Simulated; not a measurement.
# Zirconium, simple cubic under r²SCAN: structure, energy and stiffness

Aim: take zirconium in the simple cubic structure, relax it, solve it on a dense k-mesh, then scale the cell to 7 volumes from 88 to 112 % of the relaxed one and try a fit of the equation of state. The start is ferromagnetic. The k-meshes are 11×11×11 for the relaxation; 18×18×18 for the dense run; 12×12×12 for the volumes.

This is Zr in the simple cubic structure; at room conditions it is hcp.

Computed with an electronic-structure code (DFT r2SCAN, plane waves (500 eV) with PAW, scalar-relativistic; PBE-made PAW files, unless a step says otherwise).

### Step 1. The structure to begin with

The structure is cubic, space group Pm-3m (No. 221). The conventional cell has a = 2.930 Å, b = 2.930 Å, c = 2.930 Å, α = 90.00°, β = 90.00°, γ = 90.00°. Zr (site symmetry m-3m) has 6 Zr at 2.93 Å as nearest neighbours.

As a file:

```cif
data_structure
_symmetry_space_group_name_H-M 'Pm-3m'
_symmetry_Int_Tables_number 221
_cell_length_a 2.9296
_cell_length_b 2.9296
_cell_length_c 2.9296
_cell_angle_alpha 90.000
_cell_angle_beta 90.000
_cell_angle_gamma 90.000
_cell_volume 25.14
loop_
_atom_site_label
_atom_site_type_symbol
_atom_site_symmetry_multiplicity
_atom_site_Wyckoff_symbol
_atom_site_fract_x
_atom_site_fract_y
_atom_site_fract_z
_atom_site_occupancy
Zr1 Zr 1 a 0.00000 0.00000 0.00000 1
```

Starting moments (μB): +1.

### Step 2. Relaxation of the cell

The input, input.yaml:

```yaml
crystal:
  lattice:
    - [2.9295905682, 0.0, 0.0]
    - [0.0, 2.9295905682, 0.0]
    - [0.0, 0.0, 2.9295905682]
  atoms:
    - { symbol: Zr, position: [0.0, 0.0, 0.0], spin: 1.0 }
hamiltonian:
  xc: r2scan
  pseudopotentials:
    kind: paw
    paw:
      Zr: "pseudopotentials/Zr.paw"
basis:
  ecutwfc: 500
  fft_grid_basis: typed
kpoints:
  mp_grid: { grid: [11, 11, 11], shift: [0, 0, 0] }
magnetization:
  spin_polarized: true
scf:
  occupations: { method: fermi_dirac, width: 0.05 }
relax:
  max_steps: 60
  f_tol: 0.01
  cell: {}
output:
  write_density: true
  write_potential: true
  elf: true
  volumetric_format: npy
```

On the command line:

```bash
dft run input.yaml --threads 2 --pin off --max-ram 6144MiB --backend cpu --events-out ev --progress --plain --runs-dir out
```

What it wrote, shortened:

```text
Warning: RAYON_NUM_THREADS=2 ignored (pool sized by the plan → 2); use --threads N
[...]
Pseudopotentials: kind: paw
Pseudopotential: Zr, paw, valence charge 12, recommended cutoff 500 eV (meta_gga), <dir>
Functional definition: r2SCAN
[...]
Crystal: 1 atoms, lattice volume = 25.143 Å³
Basis set: ecut = 500 eV, 619 PW (Γ), exchange–correlation on 96×96×96 points (64 copies of the dense FFT grid, shifted against one another)
Bands: 11, of which v1, the nominal top of the filled ones, is band 6 counted from 1 (5 counted from 0)
Symmetry: 48 space group operations
Space group: Pm-3m (ITA 221), of the structure as read, at distance tolerance 2.9e-5 Å
Magnetic group: BNS 221.92 (UNI 1594), of the structure as read, at distance tolerance 2.9e-5 Å
[...]
        0.002306      -0.000000      -0.000000
       -0.000000       0.002306      -0.000000
       -0.000000      -0.000000       0.002306
  P = ⅓ Tr σ = 0.0023 GPa (0.023 kbar)
--- Band table (eV; the first three rows and the last of 112) ---
  k-point 0 ↑: bands = ["-38.3050", "-15.0645", "-15.0645", "-15.0645", "6.7027", "9.8222", "9.8222", "17.8908", "17.8908", "17.8908", "25.4084"]
[...]
--- Relaxed structure (3 steps of the walk, 3 accepted, 1 SCFs on fresh bases) ---
  F+E_penalty+E_count = -4194.04830731 eV   max|allowed force component| = 0.000e0 eV/Å   (the final SCF, on the basis selected at the relaxed cell)
  cell:  # Å, volume = 25.4268 Å³
    - [2.9405630211500275, -2.8888949165808538e-34, -3.209883240645393e-34]
    - [-2.2469182684517753e-34, 2.9405630211500275, 0.0]
    - [-1.925929944387236e-34, 0.0, 2.9405630211500275]
  atoms:
    - { symbol: Zr, position: [0.0, 0.0, 0.0] }
```

Run time: 8.4 s. Hardware: 2 threads of Intel Xeon 6975P-C (Granite Rapids), shared host; peak memory 0.42 GiB.

Step by step:

| step | energy change (meV/atom) | largest force (eV/Å) | pressure (GPa) | volume (Å³/atom) |
| --- | --- | --- | --- | --- |
| 1 | 0.00 | 0.0000 | 0.73 | 25.143 |
| 2 | -0.23 | 0.0000 | -0.44 | 25.599 |
| 3 | -0.53 | 0.0000 | 0.00 | 25.427 |
| 4 | -0.65 | 0.0000 | 0.00 | 25.427 |

Steps that repeat a cell are solved on a basis chosen anew, so their changes of energy are no gain of the relaxation.

The cell of the run, before and after:

|  | before | after | change |
| --- | --- | --- | --- |
| a (Å) | 2.930 | 2.941 | +0.4 % |
| b (Å) | 2.930 | 2.941 | +0.4 % |
| c (Å) | 2.930 | 2.941 | +0.4 % |
| volume (Å³/atom) | 25.143 | 25.427 | +1.1 % |
| shortest distance (Å) | 2.930 | 2.941 | +0.4 % |
| space group (spins left aside) | Pm-3m | Pm-3m | same |

### Step 3. The energy on a finer k-mesh

The input, input.yaml:

```yaml
crystal:
  lattice:
    - [2.9405630212, 0.0, 0.0]
    - [0.0, 2.9405630212, 0.0]
    - [0.0, 0.0, 2.9405630212]
  atoms:
    - { symbol: Zr, position: [0.0, 0.0, 0.0], spin: 0.676 }
hamiltonian:
  xc: r2scan
  pseudopotentials:
    kind: paw
    paw:
      Zr: "pseudopotentials/Zr.paw"
basis:
  ecutwfc: 500
  fft_grid_basis: typed
kpoints:
  mp_grid: { grid: [18, 18, 18], shift: [0, 0, 0] }
magnetization:
  spin_polarized: true
scf:
  occupations: { method: fermi_dirac, width: 0.05 }
```

On the command line:

```bash
dft run input.yaml --threads 2 --pin off --max-ram 6144MiB --backend cpu --events-out ev --progress --plain --runs-dir out
```

What it wrote, shortened:

```text
Warning: RAYON_NUM_THREADS=2 ignored (pool sized by the plan → 2); use --threads N
[...]
Pseudopotentials: kind: paw
Pseudopotential: Zr, paw, valence charge 12, recommended cutoff 500 eV (meta_gga), <dir>
Functional definition: r2SCAN
[...]
Crystal: 1 atoms, lattice volume = 25.427 Å³
Basis set: ecut = 500 eV, 619 PW (Γ), exchange–correlation on 96×96×96 points (64 copies of the dense FFT grid, shifted against one another)
[...]
SCF converged after 21 iterations
Magnetization: -0.0878 μB (5.9561 up, 6.0439 down)
Absolute magnetization: 0.0878 μB (∫|ρ↑−ρ↓|, with the PAW one-centre terms)
Spin contamination: 0.0015 ħ² per cell (⟨S²⟩ above its minimum at these occupations)
Per-site moments (μB) at R_I (Å): [(-0.05676012939081765, 1.212982246245)]
Free energy (F): -4194.064109 eV
[...]
E sigma→0 (E₀):  -4194.056488 eV
Entropy (-TS):   -0.015243 eV (-15.243 meV/atom)
Fermi energy:    12.352223 eV
[...]
```

Run time: 8.5 s. Hardware: 2 threads of Intel Xeon 6975P-C (Granite Rapids), shared host; peak memory 0.47 GiB.

### Step 4. At 88 % of the relaxed volume

The input, input.yaml:

```yaml
crystal:
  lattice:
    - [2.8178944101, 0.0, 0.0]
    - [0.0, 2.8178944101, 0.0]
    - [0.0, 0.0, 2.8178944101]
  atoms:
    - { symbol: Zr, position: [0.0, 0.0, 0.0], spin: -0.057 }
hamiltonian:
  xc: r2scan
  pseudopotentials:
    kind: paw
    paw:
      Zr: "pseudopotentials/Zr.paw"
basis:
  ecutwfc: 500
  fft_grid_basis: typed
kpoints:
  mp_grid: { grid: [12, 12, 12], shift: [0, 0, 0] }
magnetization:
  spin_polarized: true
scf:
  occupations: { method: fermi_dirac, width: 0.05 }
  lower_state_search: "off"
output:
  stress: true
```

On the command line:

```bash
dft run input.yaml --threads 2 --pin off --max-ram 6144MiB --backend cpu --events-out ev --progress --plain --runs-dir out
```

What it wrote, shortened:

```text
Warning: RAYON_NUM_THREADS=2 ignored (pool sized by the plan → 2); use --threads N
[...]
Pseudopotentials: kind: paw
Pseudopotential: Zr, paw, valence charge 12, recommended cutoff 500 eV (meta_gga), <dir>
Functional definition: r2SCAN
[...]
Crystal: 1 atoms, lattice volume = 22.376 Å³
Basis set: ecut = 500 eV, 587 PW (Γ), exchange–correlation on 96×96×96 points (64 copies of the dense FFT grid, shifted against one another)
[...]
Spin contamination: 0.0023 ħ² per cell (⟨S²⟩ above its minimum at these occupations)
Per-site moments (μB) at R_I (Å): [(-0.10562216766761072, 1.16238144416625)]
Free energy (F): -4194.010664 eV
[...]
E sigma→0 (E₀):  -4194.002761 eV
Entropy (-TS):   -0.015806 eV (-15.806 meV/atom)
Fermi energy:    14.398033 eV
[...]
--- Stress (GPa, compression-positive) ---
        7.127673       0.000000      -0.000000
        0.000000       7.127673       0.000000
        0.000000       0.000000       7.127673
  P = ⅓ Tr σ = 7.1277 GPa (71.277 kbar)
```

It took 6 s on 2 threads of Intel Xeon 6975P-C (Granite Rapids), shared host; peak memory 0.4 GiB.

(Part 1 of 3 ends here.)
